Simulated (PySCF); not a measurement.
# Ra at other levels of theory, part 4 of 4

PySCF 2.14.0; each run moves one setting of the base script, with the edits that it forces. The steps go on from the part before.

### 7 CASCI (ROHF)

Run 5 changes step after the SCF: mp2 → casci; SCF type: UHF → ROHF; active space: none → 2 electrons in 2 orbitals.

Contents of input.py:

```python
from pyscf import gto, scf, mcscf

mol = gto.M(
    atom='Ra 0 0 0',
    basis='jorge-dzp-dkh',
    charge=0,
    spin=0,
    verbose=4,
)
mf = scf.ROHF(mol)
mf = mf.sfx2c1e()
mf.kernel()
mc = mcscf.CASCI(mf, 2, 2)
mc.kernel()
mc.analyze()
mf.dip_moment()
print('orbital energies (hartree):', mf.mo_energy[..., max(0, mol.nelec[1]-3):mol.nelec[0]+3].round(4))
```

Run with:

```console
> python input.py
```

Output:

```text
PySCF version 2.14.0

[INPUT] verbose = 4
[INPUT] num. atoms = 1
[INPUT] num. electrons = 88
[INPUT] charge = 0
[INPUT] spin (= nelec alpha-beta = 2S) = 0
[INPUT] symmetry False subgroup None
[INPUT] Mole.unit = angstrom
[INPUT] Symbol           X                Y                Z      unit          X                Y                Z       unit  Magmom
[INPUT]  1 Ra     0.000000000000   0.000000000000   0.000000000000 AA    0.000000000000   0.000000000000   0.000000000000 Bohr   0.0

nuclear repulsion = 0
number of shells = 20
number of NR pGTOs = 143
number of NR cGTOs = 54
basis = jorge-dzp-dkh
ecp = {}

******** <class 'pyscf.x2c.sfx2c1e.sfX2C1eROHF'> ********
method = sfX2C1eROHF
initial guess = minao
damping factor = 0
level_shift factor = 0
DIIS = <class 'pyscf.scf.diis.CDIIS'>
diis_start_cycle = 1
diis_space = 8
diis_damp = 0
SCF conv_tol = 1e-09
SCF conv_tol_grad = None
SCF max_cycles = 50
direct_scf = True
direct_scf_tol = 1e-13
num. doubly occ = 44  num. singly occ = 0

******** <class 'pyscf.x2c.sfx2c1e.SpinFreeX2CHelper'> ********
approx = 1e
xuncontract = 1
Set gradient conv threshold to 3.16228e-05
init E= -24955.6869266247
  HOMO = -0.200326347726021  LUMO = 0.102736167922521  gap/eV = 8.24675
cycle= 1 E= -24961.8185655374  delta_E= -6.13  |g|= 0.264  |ddm|= 0.731
  HOMO = -0.153988254181851  LUMO = 0.176063467595783  gap/eV = 8.98116
cycle= 2 E= -24961.8255334194  delta_E= -0.00697  |g|= 0.026  |ddm|= 1.26
  HOMO = -0.158395654996273  LUMO = 0.160292799181834  gap/eV = 8.67195
cycle= 3 E= -24961.8256865443  delta_E= -0.000153  |g|= 0.00279  |ddm|= 0.055
  HOMO = -0.158385398501082  LUMO = 0.160173223246027  gap/eV = 8.66842
cycle= 4 E= -24961.8256921034  delta_E= -5.56e-06  |g|= 0.000675  |ddm|= 0.0399
  HOMO = -0.158450217135885  LUMO = 0.159854136338977  gap/eV = 8.66150
cycle= 5 E= -24961.8256924611  delta_E= -3.58e-07  |g|= 1.8e-05  |ddm|= 0.0113
  HOMO = -0.158448407164875  LUMO = 0.159860903410047  gap/eV = 8.66164
cycle= 6 E= -24961.8256924611  delta_E= -5.82e-11  |g|= 3.71e-07  |ddm|= 4.25e-05
  HOMO = -0.158448490748222  LUMO = 0.159860682029192  gap/eV = 8.66163
Extra cycle  E= -24961.8256924611  delta_E= 7.28e-12  |g|= 5.94e-08  |ddm|= 1.79e-06
converged SCF energy = -24961.8256924611

******** <class 'pyscf.mcscf.casci.CASCI'> ********
CAS (1e+1e, 2o), ncore = 43, nvir = 9
natorb = False
canonicalization = True
sorting_mo_energy = False
******** <class 'pyscf.fci.direct_spin1.FCISolver'> ********
max. cycles = 200
conv_tol = 1e-08
davidson only = False
linear dependence = 1e-12
level shift = 0.001
max iter space = 12
nroots = 1
pspace_size = 400
spin = None
Density matrix diagonal elements [1.99748742 0.00251258]
CASCI converged
CASCI E = -24961.8261013796  E(CI) = -0.486868789990694  S^2 = 0.0000000
Natural occ [1.99750264 0.00249736]
Natural orbital (expansion on meta-Lowdin AOs) in CAS space
               #1        #2
0 Ra 1s         -0.00000   0.00000
0 Ra 2s          0.00002  -0.00000
0 Ra 3s         -0.00006   0.00000
0 Ra 4s         -0.00034   0.00000
0 Ra 5s         -0.00288   0.00001
0 Ra 6s         -0.01329   0.00004
0 Ra 7s         -0.99666   0.00275
0 Ra 8s          0.05930  -0.00016
0 Ra 9s          0.05436  -0.00015
0 Ra 2px         0.00000   0.00000
0 Ra 2py        -0.00000  -0.00000
0 Ra 2pz         0.00000  -0.00000
0 Ra 3px         0.00000  -0.00000
0 Ra 3py         0.00000   0.00000
0 Ra 3pz         0.00000   0.00000
0 Ra 4px         0.00000  -0.00000
0 Ra 4py         0.00000   0.00000
0 Ra 4pz         0.00000   0.00000
0 Ra 5px         0.00000   0.00000
0 Ra 5py         0.00000   0.00000
0 Ra 5pz         0.00000   0.00000
0 Ra 6px         0.00000  -0.00000
0 Ra 6py         0.00000   0.00000
0 Ra 6pz         0.00000   0.00000
0 Ra 7px         0.00000   0.00000
0 Ra 7py         0.00000  -0.00000
0 Ra 7pz         0.00000  -0.00000
0 Ra 3dxy       -0.00000  -0.00003
0 Ra 3dyz        0.00000   0.00011
0 Ra 3dz^2       0.00000   0.00012
0 Ra 3dxz       -0.00000  -0.00009
0 Ra 3dx2-y2    -0.00000  -0.00002
0 Ra 4dxy        0.00000   0.00007
0 Ra 4dyz       -0.00000  -0.00032
0 Ra 4dz^2      -0.00000  -0.00034
0 Ra 4dxz        0.00000   0.00026
0 Ra 4dx2-y2     0.00000   0.00006
0 Ra 5dxy        0.00000   0.00032
0 Ra 5dyz       -0.00000  -0.00140
0 Ra 5dz^2      -0.00000  -0.00146
0 Ra 5dxz        0.00000   0.00110
0 Ra 5dx2-y2     0.00000   0.00028
0 Ra 6dxy       -0.00038  -0.13635
0 Ra 6dyz        0.00165   0.59710
0 Ra 6dz^2       0.00173   0.62516
0 Ra 6dxz       -0.00130  -0.46920
0 Ra 6dx2-y2    -0.00033  -0.11788
0 Ra 4f-3        0.00000   0.00000
0 Ra 4f-2        0.00000  -0.00000
0 Ra 4f-1        0.00000   0.00000
0 Ra 4f+0       -0.00000  -0.00000
0 Ra 4f+1        0.00000  -0.00000
0 Ra 4f+2        0.00000  -0.00000
0 Ra 4f+3       -0.00000   0.00000
<mo_coeff-mcscf|mo_coeff-hf>  1      1        1.00000000
<mo_coeff-mcscf|mo_coeff-hf>  2      2        1.00000000
<mo_coeff-mcscf|mo_coeff-hf>  3      4        0.73468859
<mo_coeff-mcscf|mo_coeff-hf>  3      5        0.67828453
<mo_coeff-mcscf|mo_coeff-hf>  4      4       -0.67556549
<mo_coeff-mcscf|mo_coeff-hf>  4      5        0.73320335
<mo_coeff-mcscf|mo_coeff-hf>  5      3        0.99690176
<mo_coeff-mcscf|mo_coeff-hf>  6      6        1.00000000
<mo_coeff-mcscf|mo_coeff-hf>  7      7        0.67697543
<mo_coeff-mcscf|mo_coeff-hf>  7      8        0.66985196
<mo_coeff-mcscf|mo_coeff-hf>  8      7       -0.51752583
<mo_coeff-mcscf|mo_coeff-hf>  8      8        0.72785051
<mo_coeff-mcscf|mo_coeff-hf>  8      9        0.44988959
<mo_coeff-mcscf|mo_coeff-hf>  9      7        0.52332713
<mo_coeff-mcscf|mo_coeff-hf>  9      9        0.83940260
<mo_coeff-mcscf|mo_coeff-hf>  10     11       0.65261140
<mo_coeff-mcscf|mo_coeff-hf>  10     12       0.56782867
<mo_coeff-mcscf|mo_coeff-hf>  10     14      -0.46431535
<mo_coeff-mcscf|mo_coeff-hf>  11     12       0.58380198
<mo_coeff-mcscf|mo_coeff-hf>  11     13      -0.56600281
<mo_coeff-mcscf|mo_coeff-hf>  11     14       0.58060162
<mo_coeff-mcscf|mo_coeff-hf>  12     11       0.74790938
<mo_coeff-mcscf|mo_coeff-hf>  12     12      -0.45883418
<mo_coeff-mcscf|mo_coeff-hf>  13     10       0.57069438
<mo_coeff-mcscf|mo_coeff-hf>  13     13       0.65875148
<mo_coeff-mcscf|mo_coeff-hf>  14     10       0.76217066
<mo_coeff-mcscf|mo_coeff-hf>  14     13      -0.47112886
<mo_coeff-mcscf|mo_coeff-hf>  14     14      -0.43548933
<mo_coeff-mcscf|mo_coeff-hf>  15     15       1.00000000
<mo_coeff-mcscf|mo_coeff-hf>  16     16       0.45893959
<mo_coeff-mcscf|mo_coeff-hf>  16     17      -0.45704443
<mo_coeff-mcscf|mo_coeff-hf>  16     18       0.76189555
<mo_coeff-mcscf|mo_coeff-hf>  17     16       0.64715541
<mo_coeff-mcscf|mo_coeff-hf>  17     17       0.75951388
<mo_coeff-mcscf|mo_coeff-hf>  18     16      -0.60873995
<mo_coeff-mcscf|mo_coeff-hf>  18     17       0.46287045
<mo_coeff-mcscf|mo_coeff-hf>  18     18       0.64434977
<mo_coeff-mcscf|mo_coeff-hf>  19     22      -0.48352039
<mo_coeff-mcscf|mo_coeff-hf>  19     23       0.71390535
<mo_coeff-mcscf|mo_coeff-hf>  20     19       0.72133955
<mo_coeff-mcscf|mo_coeff-hf>  20     20      -0.62187940
<mo_coeff-mcscf|mo_coeff-hf>  21     20       0.60614026
<mo_coeff-mcscf|mo_coeff-hf>  21     21      -0.56078056
<mo_coeff-mcscf|mo_coeff-hf>  21     22      -0.48509079
<mo_coeff-mcscf|mo_coeff-hf>  22     21       0.77725561
<mo_coeff-mcscf|mo_coeff-hf>  22     22      -0.58061483
<mo_coeff-mcscf|mo_coeff-hf>  23     19       0.53006434
<mo_coeff-mcscf|mo_coeff-hf>  23     23       0.68128502
<mo_coeff-mcscf|mo_coeff-hf>  24     25      -0.57169846
<mo_coeff-mcscf|mo_coeff-hf>  24     28       0.70151126
<mo_coeff-mcscf|mo_coeff-hf>  25     25      -0.44347024
<mo_coeff-mcscf|mo_coeff-hf>  25     26       0.67696677
<mo_coeff-mcscf|mo_coeff-hf>  25     29      -0.51640140
<mo_coeff-mcscf|mo_coeff-hf>  26     26       0.67062783
<mo_coeff-mcscf|mo_coeff-hf>  26     29       0.59567463
<mo_coeff-mcscf|mo_coeff-hf>  27     27       0.86888603
<mo_coeff-mcscf|mo_coeff-hf>  28     28       0.49778789
<mo_coeff-mcscf|mo_coeff-hf>  28     30       0.76550921
<mo_coeff-mcscf|mo_coeff-hf>  29     24       0.84104605
<mo_coeff-mcscf|mo_coeff-hf>  30     25       0.55336046
<mo_coeff-mcscf|mo_coeff-hf>  30     28       0.40511719
<mo_coeff-mcscf|mo_coeff-hf>  30     29      -0.45922106
<mo_coeff-mcscf|mo_coeff-hf>  30     30      -0.53177704
<mo_coeff-mcscf|mo_coeff-hf>  31     31       1.00000000
<mo_coeff-mcscf|mo_coeff-hf>  32     33       0.77545614
<mo_coeff-mcscf|mo_coeff-hf>  32     34       0.62771816
<mo_coeff-mcscf|mo_coeff-hf>  33     32       0.52153381
<mo_coeff-mcscf|mo_coeff-hf>  33     33      -0.56403719
<mo_coeff-mcscf|mo_coeff-hf>  33     34       0.64020663
<mo_coeff-mcscf|mo_coeff-hf>  34     32       0.85050855
<mo_coeff-mcscf|mo_coeff-hf>  34     34      -0.44283787
<mo_coeff-mcscf|mo_coeff-hf>  35     35       0.86119871
<mo_coeff-mcscf|mo_coeff-hf>  35     38      -0.42747617
<mo_coeff-mcscf|mo_coeff-hf>  36     36      -0.41812793
<mo_coeff-mcscf|mo_coeff-hf>  36     37      -0.47873165
<mo_coeff-mcscf|mo_coeff-hf>  36     39       0.73860977
<mo_coeff-mcscf|mo_coeff-hf>  37     38       0.88363317
<mo_coeff-mcscf|mo_coeff-hf>  38     36       0.85555310
<mo_coeff-mcscf|mo_coeff-hf>  39     37       0.81587913
<mo_coeff-mcscf|mo_coeff-hf>  39     39       0.55545588
<mo_coeff-mcscf|mo_coeff-hf>  40     40       1.00000000
<mo_coeff-mcscf|mo_coeff-hf>  41     41       0.49844293
<mo_coeff-mcscf|mo_coeff-hf>  41     43       0.84055208
<mo_coeff-mcscf|mo_coeff-hf>  42     42       0.96018806
<mo_coeff-mcscf|mo_coeff-hf>  43     41       0.86526532
<mo_coeff-mcscf|mo_coeff-hf>  43     43      -0.46723002
<mo_coeff-mcscf|mo_coeff-hf>  44     44       1.00000000
<mo_coeff-mcscf|mo_coeff-hf>  45     45       1.00000000
<mo_coeff-mcscf|mo_coeff-hf>  46     49       0.94860382
<mo_coeff-mcscf|mo_coeff-hf>  47     47       0.74836929
<mo_coeff-mcscf|mo_coeff-hf>  47     48      -0.63183134
<mo_coeff-mcscf|mo_coeff-hf>  48     46       0.68711677
<mo_coeff-mcscf|mo_coeff-hf>  48     48       0.61534373
<mo_coeff-mcscf|mo_coeff-hf>  49     46       0.68797809
<mo_coeff-mcscf|mo_coeff-hf>  49     47      -0.53529975
<mo_coeff-mcscf|mo_coeff-hf>  50     50       1.00000000
<mo_coeff-mcscf|mo_coeff-hf>  51     51       0.97474012
<mo_coeff-mcscf|mo_coeff-hf>  52     52       0.97517922
<mo_coeff-mcscf|mo_coeff-hf>  53     53       0.98869090
<mo_coeff-mcscf|mo_coeff-hf>  54     54       1.00000000
** Largest CI components **
  [alpha occ-orbitals] [beta occ-orbitals]            CI coefficient
  [0]                  [0]                             0.999367570078
 ** Mulliken pop on meta-lowdin orthogonal AOs  **
 ** Mulliken pop  **
pop of  0 Ra 1s           2.00000
pop of  0 Ra 2s           1.99991
pop of  0 Ra 3s           1.99996
pop of  0 Ra 4s           2.00000
pop of  0 Ra 5s           1.99985
pop of  0 Ra 6s           1.99945
pop of  0 Ra 7s           1.98463
pop of  0 Ra 8s           0.00714
pop of  0 Ra 9s           0.00655
pop of  0 Ra 2px          2.00000
pop of  0 Ra 2py          2.00000
pop of  0 Ra 2pz          2.00000
pop of  0 Ra 3px          2.00000
pop of  0 Ra 3py          2.00000
pop of  0 Ra 3pz          2.00000
pop of  0 Ra 4px          2.00000
pop of  0 Ra 4py          2.00000
pop of  0 Ra 4pz          2.00000
pop of  0 Ra 5px          2.00000
pop of  0 Ra 5py          2.00000
pop of  0 Ra 5pz          2.00000
pop of  0 Ra 6px          1.99984
pop of  0 Ra 6py          1.99984
pop of  0 Ra 6pz          1.99984
pop of  0 Ra 7px          0.00016
pop of  0 Ra 7py          0.00016
pop of  0 Ra 7pz          0.00016
pop of  0 Ra 3dxy         2.00000
pop of  0 Ra 3dyz         2.00000
pop of  0 Ra 3dz^2        2.00000
pop of  0 Ra 3dxz         2.00000
pop of  0 Ra 3dx2-y2      2.00000
pop of  0 Ra 4dxy         2.00000
pop of  0 Ra 4dyz         2.00000
pop of  0 Ra 4dz^2        2.00000
pop of  0 Ra 4dxz         2.00000
pop of  0 Ra 4dx2-y2      2.00000
pop of  0 Ra 5dxy         1.99999
pop of  0 Ra 5dyz         1.99999
pop of  0 Ra 5dz^2        1.99999
pop of  0 Ra 5dxz         1.99999
pop of  0 Ra 5dx2-y2      1.99999
pop of  0 Ra 6dxy         0.00006
pop of  0 Ra 6dyz         0.00091
pop of  0 Ra 6dz^2        0.00099
pop of  0 Ra 6dxz         0.00056
pop of  0 Ra 6dx2-y2      0.00005
pop of  0 Ra 4f-3         2.00000
pop of  0 Ra 4f-2         2.00000
pop of  0 Ra 4f-1         2.00000
pop of  0 Ra 4f+0         2.00000
pop of  0 Ra 4f+1         2.00000
pop of  0 Ra 4f+2         2.00000
pop of  0 Ra 4f+3         2.00000
 ** Mulliken atomic charges  **
charge of    0Ra =      0.00000
Mulliken spin population analysis on meta-Lowdin AOs:
 ** Mulliken pop on meta-lowdin orthogonal AOs  **
 ** Mulliken pop  **
pop of  0 Ra 1s          -0.00000
pop of  0 Ra 2s           0.00000
pop of  0 Ra 3s          -0.00000
pop of  0 Ra 4s          -0.00000
pop of  0 Ra 5s          -0.00000
pop of  0 Ra 6s           0.00000
pop of  0 Ra 7s          -0.00000
pop of  0 Ra 8s           0.00000
pop of  0 Ra 9s          -0.00000
pop of  0 Ra 2px          0.00000
pop of  0 Ra 2py         -0.00000
pop of  0 Ra 2pz          0.00000
pop of  0 Ra 3px          0.00000
pop of  0 Ra 3py          0.00000
pop of  0 Ra 3pz         -0.00000
pop of  0 Ra 4px          0.00000
pop of  0 Ra 4py         -0.00000
pop of  0 Ra 4pz         -0.00000
pop of  0 Ra 5px          0.00000
pop of  0 Ra 5py         -0.00000
pop of  0 Ra 5pz          0.00000
pop of  0 Ra 6px          0.00000
pop of  0 Ra 6py         -0.00000
pop of  0 Ra 6pz         -0.00000
pop of  0 Ra 7px          0.00000
pop of  0 Ra 7py         -0.00000
pop of  0 Ra 7pz         -0.00000
pop of  0 Ra 3dxy         0.00000
pop of  0 Ra 3dyz         0.00000
pop of  0 Ra 3dz^2        0.00000
pop of  0 Ra 3dxz         0.00000
pop of  0 Ra 3dx2-y2      0.00000
pop of  0 Ra 4dxy        -0.00000
pop of  0 Ra 4dyz         0.00000
pop of  0 Ra 4dz^2       -0.00000
pop of  0 Ra 4dxz         0.00000
pop of  0 Ra 4dx2-y2      0.00000
pop of  0 Ra 5dxy        -0.00000
pop of  0 Ra 5dyz        -0.00000
pop of  0 Ra 5dz^2        0.00000
pop of  0 Ra 5dxz        -0.00000
pop of  0 Ra 5dx2-y2     -0.00000
pop of  0 Ra 6dxy         0.00000
pop of  0 Ra 6dyz         0.00000
pop of  0 Ra 6dz^2        0.00000
pop of  0 Ra 6dxz         0.00000
pop of  0 Ra 6dx2-y2      0.00000
pop of  0 Ra 4f-3         0.00000
pop of  0 Ra 4f-2         0.00000
pop of  0 Ra 4f-1        -0.00000
pop of  0 Ra 4f+0        -0.00000
pop of  0 Ra 4f+1         0.00000
pop of  0 Ra 4f+2         0.00000
pop of  0 Ra 4f+3        -0.00000
 ** Mulliken atomic charges  **
charge of    0Ra =     88.00000
spop of 0 Ra 1s        -0.00000
spop of 0 Ra 2s         0.00000
spop of 0 Ra 3s        -0.00000
spop of 0 Ra 4s        -0.00000
spop of 0 Ra 5s        -0.00000
spop of 0 Ra 6s         0.00000
spop of 0 Ra 7s        -0.00000
spop of 0 Ra 8s         0.00000
spop of 0 Ra 9s        -0.00000
spop of 0 Ra 2px        0.00000
spop of 0 Ra 2py       -0.00000
spop of 0 Ra 2pz        0.00000
spop of 0 Ra 3px        0.00000
spop of 0 Ra 3py        0.00000
spop of 0 Ra 3pz       -0.00000
spop of 0 Ra 4px        0.00000
spop of 0 Ra 4py       -0.00000
spop of 0 Ra 4pz       -0.00000
spop of 0 Ra 5px        0.00000
spop of 0 Ra 5py       -0.00000
spop of 0 Ra 5pz        0.00000
spop of 0 Ra 6px        0.00000
spop of 0 Ra 6py       -0.00000
spop of 0 Ra 6pz       -0.00000
spop of 0 Ra 7px        0.00000
spop of 0 Ra 7py       -0.00000
spop of 0 Ra 7pz       -0.00000
spop of 0 Ra 3dxy       0.00000
spop of 0 Ra 3dyz       0.00000
spop of 0 Ra 3dz^2      0.00000
spop of 0 Ra 3dxz       0.00000
spop of 0 Ra 3dx2-y2    0.00000
spop of 0 Ra 4dxy      -0.00000
spop of 0 Ra 4dyz       0.00000
spop of 0 Ra 4dz^2     -0.00000
spop of 0 Ra 4dxz       0.00000
spop of 0 Ra 4dx2-y2    0.00000
spop of 0 Ra 5dxy      -0.00000
spop of 0 Ra 5dyz      -0.00000
spop of 0 Ra 5dz^2      0.00000
spop of 0 Ra 5dxz      -0.00000
spop of 0 Ra 5dx2-y2   -0.00000
spop of 0 Ra 6dxy       0.00000
spop of 0 Ra 6dyz       0.00000
spop of 0 Ra 6dz^2      0.00000
spop of 0 Ra 6dxz       0.00000
spop of 0 Ra 6dx2-y2    0.00000
spop of 0 Ra 4f-3       0.00000
spop of 0 Ra 4f-2       0.00000
spop of 0 Ra 4f-1      -0.00000
spop of 0 Ra 4f+0      -0.00000
spop of 0 Ra 4f+1       0.00000
spop of 0 Ra 4f+2       0.00000
spop of 0 Ra 4f+3      -0.00000
Mulliken atomic spins:
spin of  0Ra =      0.00000
Dipole moment(X, Y, Z, Debye): -0.00000,  0.00000,  0.00000
orbital energies (hartree): [-0.8333 -0.8333 -0.1584  0.1599  0.1599  0.1599]
```

Wall time 1.5 s (1 thread, shared host).

This run: E(SCF) = -24961.825692 Eh (no change), 6 cycles, E(CAS) − E(SCF) = -0.00041 Eh.

Natural occupations of the active orbitals: 2.00, 0.00. All lie within 0.1 of a whole number.

### 8 Stability test

Run 6 changes step after the SCF: mp2 → stability.

Contents of input.py:

```python
from pyscf import gto, scf

mol = gto.M(
    atom='Ra 0 0 0',
    basis='jorge-dzp-dkh',
    charge=0,
    spin=0,
    verbose=4,
)
mf = scf.UHF(mol)
mf = mf.sfx2c1e()
mf.kernel()
mf.stability(internal=True, external=True)
mf.dip_moment()
print('orbital energies (hartree):', [e[max(0, n-3):n+3].round(4) for e, n in zip(mf.mo_energy, mol.nelec)])
```

Run with:

```console
> python input.py
```

Output:

```text
PySCF version 2.14.0

[INPUT] verbose = 4
[INPUT] num. atoms = 1
[INPUT] num. electrons = 88
[INPUT] charge = 0
[INPUT] spin (= nelec alpha-beta = 2S) = 0
[INPUT] symmetry False subgroup None
[INPUT] Mole.unit = angstrom
[INPUT] Symbol           X                Y                Z      unit          X                Y                Z       unit  Magmom
[INPUT]  1 Ra     0.000000000000   0.000000000000   0.000000000000 AA    0.000000000000   0.000000000000   0.000000000000 Bohr   0.0

nuclear repulsion = 0
number of shells = 20
number of NR pGTOs = 143
number of NR cGTOs = 54
basis = jorge-dzp-dkh
ecp = {}

******** <class 'pyscf.x2c.sfx2c1e.sfX2C1eUHF'> ********
method = sfX2C1eUHF
initial guess = minao
damping factor = 0
level_shift factor = 0
DIIS = <class 'pyscf.scf.diis.CDIIS'>
diis_start_cycle = 1
diis_space = 8
diis_damp = 0
SCF conv_tol = 1e-09
SCF conv_tol_grad = None
SCF max_cycles = 50
direct_scf = True
direct_scf_tol = 1e-13
number electrons alpha = 44  beta = 44

******** <class 'pyscf.x2c.sfx2c1e.SpinFreeX2CHelper'> ********
approx = 1e
xuncontract = 1
Set gradient conv threshold to 3.16228e-05
init E= -24955.6869266247
[... the frontier-level lines of each cycle are left out ...]
cycle= 1 E= -24961.8185655374  delta_E= -6.13  |g|= 0.187  |ddm|= 0.731
cycle= 2 E= -24961.8255334193  delta_E= -0.00697  |g|= 0.0184  |ddm|= 1.26
cycle= 3 E= -24961.8256865443  delta_E= -0.000153  |g|= 0.00197  |ddm|= 0.055
cycle= 4 E= -24961.8256921034  delta_E= -5.56e-06  |g|= 0.000477  |ddm|= 0.0399
cycle= 5 E= -24961.8256924611  delta_E= -3.58e-07  |g|= 1.27e-05  |ddm|= 0.0113
cycle= 6 E= -24961.8256924611  delta_E= -5.82e-11  |g|= 2.62e-07  |ddm|= 4.25e-05
Extra cycle  E= -24961.8256924612  delta_E= -2.18e-11  |g|= 4.2e-08  |ddm|= 1.79e-06
converged SCF energy = -24961.8256924612  <S^2> = -1.4210855e-14  2S+1 = 1
uhf_internal: lowest eigs of H = [0.29851527 0.29851536 0.29851546]
<class 'pyscf.x2c.sfx2c1e.sfX2C1eUHF'> wavefunction is stable in the internal stability analysis
uhf_real2complex: lowest eigs of H = [0.126597   0.12659708 0.12659732]
<class 'pyscf.x2c.sfx2c1e.sfX2C1eUHF'> wavefunction is stable in the real -> complex stability analysis
uhf_external: lowest eigs of H = [0.10191862 0.10191888 0.42107041]
<class 'pyscf.x2c.sfx2c1e.sfX2C1eUHF'> wavefunction is stable in the UHF/UKS -> GHF/GKS stability analysis
Dipole moment(X, Y, Z, Debye): -0.00000,  0.00000,  0.00000
orbital energies (hartree): [array([-0.8333, -0.8333, -0.1584,  0.1599,  0.1599,  0.1599]), array([-0.8333, -0.8333, -0.1584,  0.1599,  0.1599,  0.1599])]
```

Run time: 1.9 s. Hardware: 1 thread, shared host.

Result: E(SCF) = -24961.825692 Eh (no change), 6 cycles, internal stable; real -> complex stable; UHF/UKS -> GHF/GKS stable.

### 9 All runs together

The summary covers parts 1 to 4.

| run | E(SCF) (hartree) | from base (eV) | cycles | gap (eV) | after the SCF |
| --- | --- | --- | --- | --- | --- |
| base | -24961.825692 | 0 | 6 | 8.66 | MP2 correlation -1.523 eV, core frozen |
| population analysis | -24961.825692 | 0.0000 | 6 | 8.66 | n/a |
| m062x (UKS) | -24970.352386 | not comparable | 6 | 5.63 | n/a |
| blyp (UKS) | -24969.498129 | not comparable | 6 | 3.22 | n/a |
| RHF | -24961.825692 | 0.0000 | 6 | 8.66 | MP2 correlation -1.523 eV, core frozen |
| CASCI (ROHF) | -24961.825692 | 0.0000 | 6 | n/a | CASCI correlation -0.011 eV |
| stability test | -24961.825692 | 0.0000 | 6 | 8.66 | stable |

Wall time on 1 thread, shared host, start-up included: base 1.4 s; population analysis 1.4 s; m062x (UKS) 3.1 s; blyp (UKS) 1.9 s; RHF 1.4 s; CASCI (ROHF) 1.5 s; stability test 1.9 s.

**Reading.** With RHF the SCF ends at the base energy. The gap between the frontier levels is 3.2 eV with blyp (0 % exact exchange) and 5.6 eV with m062x (54 %): exact exchange opens it. A lower total energy from another functional means nothing by itself.
